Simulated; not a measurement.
# CH7BOS: the cost of one run

Method: PBE0-D4, def2-SVP first, then def2-TZVP; program: unnamed code, Gaussian basis.

152 further runs of the same task are left out: 152 set aside as unsound or not needed.

**1. The system as given**

The guess: 11 atoms, charge 0, spin multiplicity 1.

Atoms are counted from 1 here; the program's logs count them from 0.

Bond lengths: B1–S2 2.000 Å, B1–H3 1.176 Å, B1–H4 1.179 Å, B1–O6 1.557 Å, S2–H5 1.587 Å, S2–H8 1.330 Å, O6–C7 1.407 Å, C7–H9 1.095 Å, C7–H10 1.092 Å, C7–H11 1.092 Å. Angles: S2–B1–H3 110.5°, S2–B1–H4 108.6°, S2–B1–O6 91.5°, H3–B1–H4 118.3°, H3–B1–O6 111.5°, H4–B1–O6 113.1°, B1–S2–H5 61.6°, B1–S2–H8 97.1°, H5–S2–H8 92.2°, B1–O6–C7 119.4°, O6–C7–H9 111.7°, O6–C7–H10 108.2°, O6–C7–H11 109.2°, H9–C7–H10 109.7°, H9–C7–H11 108.7°, H10–C7–H11 109.3°.

Coordinates:

```xyz
11
charge 0, multiplicity 1
B     0.2567   -0.7989   -0.7262
S     2.1003   -0.6790    0.0386
H     0.2944   -0.7621   -1.9015
H    -0.3052   -1.6992   -0.2127
H     1.0617    0.4677    0.3906
O    -0.1268    0.5840   -0.1232
C    -1.2554    0.6858    0.7102
H     2.6390    0.0390   -0.9427
H    -1.2264   -0.0483    1.5219
H    -1.2816    1.6940    1.1277
H    -2.1568    0.5169    0.1173
```

Distances that are to change: B1–O6 1.56 Å, S2–H5 1.59 Å, B1–S2 2.00 Å, H5–O6 1.30 Å.

**2. Constrained relaxation of the guess**

Contents of hold/in.yaml:

```yaml
crystal:
  periodic: [false, false, false]
  atoms:
    - {symbol: B, position_ang: [0.256700, -0.798900, -0.726200]}
    - {symbol: S, position_ang: [2.100300, -0.679000, 0.038600]}
    - {symbol: H, position_ang: [0.294400, -0.762100, -1.901500]}
    - {symbol: H, position_ang: [-0.305200, -1.699200, -0.212700]}
    - {symbol: H, position_ang: [1.061700, 0.467700, 0.390600]}
    - {symbol: O, position_ang: [-0.126800, 0.584000, -0.123200]}
    - {symbol: C, position_ang: [-1.255400, 0.685800, 0.710200]}
    - {symbol: H, position_ang: [2.639000, 0.039000, -0.942700]}
    - {symbol: H, position_ang: [-1.226400, -0.048300, 1.521900]}
    - {symbol: H, position_ang: [-1.281600, 1.694000, 1.127700]}
    - {symbol: H, position_ang: [-2.156800, 0.516900, 0.117300]}
basis:
  gaussian: {orbitals: def2-SVP}
hamiltonian: {xc: pbe0, dispersion: d4}
relax: {f_tol: 0.04, max_steps: 150, escape_saddle: false, constraints: [{distance: [0, 5]}, {distance: [1, 4]}, {distance: [0, 1]}, {distance: [4, 5]}]}
```

Started as:

```console
$ dft run in.yaml --threads 4 --pin off --events-out ev --progress --plain --max-ram 9574MiB
```

**Question.** How long does this run take on 4 threads of Arm Neoverse V1, shared host?

About 4.8 s.
